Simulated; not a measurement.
**As2S: a trial structure relaxed**

Aim: relax a trial structure of As2S and see where it ends, then test the end with a random kick.

Computed with an electronic-structure code (DFT PBE, scalar-relativistic, plane waves, PAW, unless a step's input says otherwise).

## 1. The structure to begin with

The structure is tetragonal, space group P4/mmm (No. 123). The conventional cell has a = 4.633 Å, b = 4.633 Å, c = 3.052 Å, α = 90.00°, β = 90.00°, γ = 90.00°. Around As (site symmetry mmm) lie 4 S at 2.77 Å and 2 As at 3.05 Å. S (site symmetry 4/mmm) has 8 As at 2.77 Å and 2 S at 3.05 Å as nearest neighbours.

Coordinates:

```cif
data_structure
_symmetry_space_group_name_H-M 'P4/mmm'
_symmetry_Int_Tables_number 123
_cell_length_a 4.6328
_cell_length_b 4.6328
_cell_length_c 3.0519
_cell_angle_alpha 90.000
_cell_angle_beta 90.000
_cell_angle_gamma 90.000
_cell_volume 65.50
loop_
_atom_site_label
_atom_site_type_symbol
_atom_site_symmetry_multiplicity
_atom_site_Wyckoff_symbol
_atom_site_fract_x
_atom_site_fract_y
_atom_site_fract_z
_atom_site_occupancy
As1 As 2 e 0.00000 0.50000 0.50000 1
S1 S 1 a 0.00000 0.00000 0.00000 1
```

Recipe of the guess: species swapped into a database cell of Hg2Rh (P4/mmm, No. 123), with As on the Hg sites and S on the Rh sites. The dimensions are guesses.

## 2. Probe: one point on a coarse mesh

The input, input.yaml:

```yaml
crystal:
  lattice:
    - [4.63275493, 0.0, 0.0]
    - [0.0, 4.63275493, 0.0]
    - [0.0, 0.0, 3.0518564]
  atoms:
    - { symbol: As, position: [0.0, 0.5, 0.5] }
    - { symbol: As, position: [0.5, 0.0, 0.5] }
    - { symbol: S, position: [0.0, 0.0, 0.0] }
basis:
  ecutwfc: 420
kpoints:
  mp_grid: { grid: [4, 4, 6] }
hamiltonian:
  xc: pbe
scf:
  occupations: { method: gaussian, width: 0.1 }
  lower_state_search: "off"
output:
  forces: true
  stress: true
  eigenvalues: true
```

The run is started by

```
$ dft run input.yaml --threads 1 --pin off --max-ram 2560MiB --backend cpu --events-out ev --progress --plain --runs-dir out
```

The log of the run, cut to the lines that bear on the results:

```text
Warning: RAYON_NUM_THREADS=1 ignored (pool sized by the plan → 1); use --threads N
[...]
Pseudopotentials: kind: paw
Pseudopotential: As, paw, valence charge 15, recommended cutoff 420 eV (normal), As.paw
Pseudopotential: S, paw, valence charge 6, recommended cutoff 420 eV (normal), S.paw
Functional definition: PBE
[...]
Crystal: 3 atoms, lattice volume = 65.500 Å³
Basis set: ecut = 420 eV, 1259 PW (Γ), exchange–correlation on 64×64×48 points (8 copies of the dense FFT grid, shifted against one another)
Bands: 22, of which v1, the nominal top of the filled ones, is band 18 counted from 1 (17 counted from 0)
Symmetry: 16 space group operations
Space group: P4/mmm (ITA 123), of the structure as read, at distance tolerance 4.0e-5 Å
[...]
SCF iter   6: F=-10612.465950 eV  HF=-10612.465950 eV  |F-HF|=1.24e-8  |Δ(HF+E_count)|=   1.59e-7  Δρ=4.88e-6  dr2=1.53e-8  ethr=2.78e-10  ⟨swp⟩=5.8  Hψ=2190  notcnv=0
[...]
SCF converged after 6 iterations
Free energy (F): -10612.465950 eV
[...]
E sigma→0 (E₀):  -10612.460139 eV
Entropy (-TS):   -0.011623 eV (-3.874 meV/atom)
Fermi energy:    8.556949 eV
[...]
--- Forces (eV/Å), atoms counted from 1 ---
  atom   1  As    -0.00000000     0.00000000     0.00000000
  atom   2  As    -0.00000000    -0.00000000    -0.00000000
  atom   3  S      0.00000000     0.00000000     0.00000000
[...]
--- Stress (GPa, compression-positive) ---
       -6.136964      -0.000000      -0.000000
       -0.000000      -6.136964      -0.000000
       -0.000000      -0.000000       1.413895
  P = ⅓ Tr σ = -3.6200 GPa (-36.200 kbar)
--- Band table (eV; the first three rows and the last of 24) ---
[... band rows left out ...]
[...]
```

Run time: 0.6 s. Hardware: 1 thread of AMD EPYC 9R45 (Zen 5), shared host; peak memory 0.39 GiB.

From the probe: pressure -3.6 GPa, largest force 0.00 eV/Å, gap on this mesh none (metal). The relaxation goes to the converged mesh at once.

(Part 1 of 4 ends here.)
